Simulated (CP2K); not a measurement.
# CH7B3S (SMILES BCBSB): GFN0-xTB

What is the energy difference between two shapes of CH7B3S at GFN0-xTB? 

The results are computed with CP2K 2026.2.

3 further runs of the same task are left out: 3 set aside as unsound or not needed.

## 1. The structure to begin with

CH7B3S has 12 atoms, charge 0, and is taken as a singlet. SMILES: `BCBSB`. Geometry: relaxed at GFN2-xTB. This is one conformer, not always the lowest.

Bond lengths: B1–C2 1.570 Å, C2–B3 1.573 Å, B3–S4 1.800 Å, S4–B5 1.769 Å, B1–H6 1.169 Å, B1–H7 1.170 Å, C2–H8 1.090 Å, C2–H9 1.089 Å, B3–H10 1.170 Å, B5–H11 1.167 Å, B5–H12 1.166 Å. Some angles: B1–C2–B3 105.8°, C2–B3–S4 125.5°, B3–S4–B5 109.4°, B1–C2–H8 110.1°, B1–C2–H9 111.7°, B3–C2–H8 107.9°, B3–C2–H9 112.1°, C2–B1–H6 119.9°, C2–B1–H7 120.4°, C2–B3–H10 120.6°.

## 2. Energy and gradient at GFN0-xTB

Input file mol.inp:

```
&global
   project mol
   run_type ENERGY_FORCE
   print_level MEDIUM
&end global

&force_eval
   method QUICKSTEP
   &dft
      &qs
         method XTB
         eps_default 1.0E-10
         &xtb
            gfn_type 0
            check_atomic_charges F
         &end xtb
      &end qs
      ! isolated system
      &poisson
         periodic NONE
         poisson_solver ANALYTIC
      &end poisson
      ! SCF settings
      &scf
         scf_guess ATOMIC
         eps_scf 1.0E-06
         max_scf 150
         added_mos 2
         &diagonalization
            algorithm STANDARD
         &end diagonalization
         &mixing
            method DIRECT_P_MIXING
            alpha 0.4
         &end mixing
      &end scf
      ! extra output
      &print
         &moments
            periodic F
            reference COM
            max_moment 1
         &end moments
         &mo ON
            energies T
            occupation_numbers T
            ndigits 6
            &each
               qs_scf 0
            &end each
            add_last NUMERIC
         &end mo
         &hirshfeld OFF
         &end hirshfeld
      &end print
   &end dft
   &subsys
      &cell
         abc 16 16.3 16.9
         periodic NONE
      &end cell
      &coord
         B      7.001825     9.228275     9.740830
         C      7.973715     8.013175     9.946800
         B      9.057275     8.133095     8.812540
         S      8.980815     7.326475     7.204800
         B      7.407555     6.539885     7.015980
         H      7.301005    10.287625    10.135200
         H      5.993355     9.087865     9.163900
         H      8.482695     8.099335    10.906780
         H      7.444575     7.062665     9.909020
         H     10.006645     8.800195     8.962960
         H      7.211265     6.012375     5.993220
         H      6.604325     6.547365     7.861260
      &end coord
   &end subsys
   &print
      &forces ON
      &end forces
   &end print
&end force_eval
```

On the command line:

```bash
OMP_NUM_THREADS=1 cp2k.psmp -i mol.inp -o mol.out
```

What it wrote:

```text
CP2K| version string:                                       CP2K version 2026.2
[...]
 GLOBAL| Method name                                                        CP2K
[...]
 GLOBAL| Run type                                                   ENERGY_FORCE
[...]
                             - Atoms:                                         12
[...]
                             - Spherical basis functions:                     39
[...]
 Number of electrons:                                                         26
[...]
 TB_DIPOLE| Moment [Debye]         -0.96786130       0.23452746       0.88317209
 TB_DIPOLE| Derivative [a.u.]       0.00000000       0.00000000       0.00000000
[...]
 ENERGY| Total FORCE_EVAL ( QS ) energy [hartree]            -13.273060905196203
 FORCES| Atomic forces [hartree/bohr]
 FORCES|   Atom     x               y               z               |f|
 FORCES|      1  3.63363166E-03 -5.88188090E-03  8.50029189E-04   6.96579871E-03
 FORCES|      2 -1.67079000E-04  3.55834757E-03  2.30546317E-03   4.24321968E-03
 FORCES|      3 -5.57982997E-03 -8.65208714E-03 -1.04569549E-02   1.46745024E-02
 FORCES|      4 -3.24668177E-03  1.70612459E-03  6.27059126E-03   7.26444205E-03
 FORCES|      5  9.47221133E-03  5.56807789E-03  3.35040518E-03   1.14870141E-02
 FORCES|      6  1.56175669E-03  2.40856418E-03  1.40522832E-03   3.19608072E-03
 FORCES|      7 -1.91562351E-03 -1.21552376E-03 -1.27071664E-03   2.60035232E-03
 FORCES|      8 -9.43954062E-04  1.00087051E-03 -1.86349548E-03   2.31633470E-03
 FORCES|      9  1.00240843E-03  2.34749853E-03 -2.28373918E-03   3.42506009E-03
 FORCES|     10  1.46950382E-03  2.24136577E-03  3.16305035E-03   4.14584726E-03
 FORCES|     11 -1.99579090E-03 -2.11715239E-03 -2.72953563E-03   3.98947118E-03
 FORCES|     12 -3.29055272E-03 -9.64204836E-04  1.25967438E-03   3.65297245E-03
 FORCES| Sum    -2.74519990E-16  3.71881345E-17 -2.82543086E-16
[...]
```

Run time: 0.82 s. Hardware: 1 thread of Intel Xeon 6975P-C (Granite Rapids), shared host; peak memory 0.19 GiB.

## 3. The distorted shape

Input file qs.inp:

```
&GLOBAL
    PROJECT qs
    RUN_TYPE ENERGY_FORCE
    PRINT_LEVEL MEDIUM
&END GLOBAL

&FORCE_EVAL
    METHOD Quickstep
    &DFT
        &QS
            METHOD XTB
            EPS_DEFAULT 1.0E-10
            &XTB
                GFN_TYPE 0
                CHECK_ATOMIC_CHARGES F
            &END XTB
        &END QS
        # cluster boundary conditions
        &POISSON
            PERIODIC NONE
            POISSON_SOLVER ANALYTIC
        &END POISSON
        &SCF
            SCF_GUESS ATOMIC
            EPS_SCF 1.0E-06
            MAX_SCF 150
            ADDED_MOS 2
            &DIAGONALIZATION
                ALGORITHM STANDARD
            &END DIAGONALIZATION
            &MIXING
                METHOD DIRECT_P_MIXING
                ALPHA 0.4
            &END MIXING
        &END SCF
        &PRINT
            &MOMENTS
                PERIODIC F
                REFERENCE COM
                MAX_MOMENT 1
            &END MOMENTS
            &MO ON
                ENERGIES T
                OCCUPATION_NUMBERS T
                NDIGITS 6
                &EACH
                    QS_SCF 0
                &END EACH
                ADD_LAST NUMERIC
            &END MO
            &HIRSHFELD OFF
            &END HIRSHFELD
        &END PRINT
    &END DFT
    &SUBSYS
        # vacuum box
        &CELL
            ABC 16.1 16.2 16.8
            PERIODIC NONE
        &END CELL
        &COORD
            B      7.085593     9.232845     9.683054
            C      8.082077     7.984816     9.972176
            B      9.063843     8.162015     8.801006
            S      8.887284     7.288596     7.152845
            B      7.399593     6.460308     7.073782
            H      7.335699    10.224390    10.164185
            H      5.989054     9.125596     9.227382
            H      8.535015     8.086554    10.795786
            H      7.520141     7.032618    10.013906
            H     10.110946     8.775967     8.986580
            H      7.325434     5.975610     6.004214
            H      6.619362     6.447450     7.851789
        &END COORD
    &END SUBSYS
    &PRINT
        &FORCES ON
        &END FORCES
    &END PRINT
&END FORCE_EVAL
```

On the command line:

```bash
OMP_NUM_THREADS=1 cp2k.psmp qs.inp > qs.out
```

What it wrote:

```text
CP2K| version string:                                       CP2K version 2026.2
[...]
 GLOBAL| Method name                                                        CP2K
[...]
 GLOBAL| Run type                                                   ENERGY_FORCE
[...]
                             - Atoms:                                         12
[...]
                             - Spherical basis functions:                     39
[...]
 Number of electrons:                                                         26
[...]
 TB_DIPOLE| Moment [Debye]         -1.16043831       1.00809725       1.50903395
 TB_DIPOLE| Derivative [a.u.]       0.00000000       0.00000000       0.00000000
[...]
 ENERGY| Total FORCE_EVAL ( QS ) energy [hartree]            -13.239708201821701
 FORCES| Atomic forces [hartree/bohr]
 FORCES|   Atom     x               y               z               |f|
 FORCES|      1 -4.99698186E-03 -3.29336990E-02  8.79699163E-03   3.44526547E-02
 FORCES|      2 -1.00514420E-01 -6.31820735E-03 -1.23824745E-01   1.59610889E-01
 FORCES|      3  2.00444872E-02 -1.72328828E-02 -2.59586349E-02   3.70486767E-02
 FORCES|      4  2.99815341E-02  2.94485486E-02  2.65811790E-02   4.97259336E-02
 FORCES|      5  1.61767917E-02 -2.26789779E-03 -2.97758895E-02   3.39622665E-02
 FORCES|      6  9.42207979E-03  2.06720629E-02  6.57729069E-03   2.36510153E-02
 FORCES|      7  8.71571884E-03 -5.81865333E-03 -2.23431130E-03   1.07150655E-02
 FORCES|      8  7.21999186E-02  2.25843427E-02  1.31491654E-01   1.51700151E-01
 FORCES|      9  4.75202612E-03  9.94406828E-03 -9.84647547E-03   1.47790164E-02
 FORCES|     10 -1.49740299E-02 -5.89336864E-03 -5.49027435E-03   1.70028373E-02
 FORCES|     11 -1.24769367E-02 -8.49002186E-03 -9.60431877E-04   1.51220650E-02
 FORCES|     12 -2.83301873E-02 -3.69429180E-03  2.46436474E-02   3.77300499E-02
 FORCES| Sum    -7.28583860E-17 -3.38271078E-17 -2.42861287E-17
[...]
```

Wall time 0.82 s (1 thread of Intel Xeon 6975P-C (Granite Rapids), shared host); peak memory 0.19 GiB.

## 4. Outcome

Level: GFN0-xTB.

| quantity | value |
| --- | --- |
| first shape: total energy | -13.27306 Eh |
| first shape: dipole moment (from atomic charges alone) | 1.33 D |
| first shape: HOMO energy | -11.56 eV |
| first shape: LUMO energy | -7.28 eV |
| first shape: HOMO–LUMO gap | 4.28 eV |
| first shape: dispersion energy | -8.65 kJ/mol |
| first shape: largest force on an atom | 0.755 eV/Å |
| distorted shape: total energy | -13.23971 Eh |
| distorted shape: dipole moment (from atomic charges alone) | 2.15 D |
| distorted shape: HOMO energy | -11.53 eV |
| distorted shape: LUMO energy | -7.38 eV |
| distorted shape: HOMO–LUMO gap | 4.15 eV |
| distorted shape: dispersion energy | -8.61 kJ/mol |
| distorted shape: largest force on an atom | 8.208 eV/Å |
| energy change with the atoms displaced | 0.908 eV |

With the atoms displaced the energy rises by 0.91 eV (87.6 kJ/mol). The first shape isn't relaxed at this level, so the change isn't measured from a minimum. The largest force (first shape) is 0.75 eV/Å: the shape isn't a stationary point for this species at this level. The dipole (first shape) comes from point charges on the atoms alone, without atomic dipoles, so it is partial. The dipole (distorted shape) comes from point charges on the atoms alone, without atomic dipoles, so it is partial.
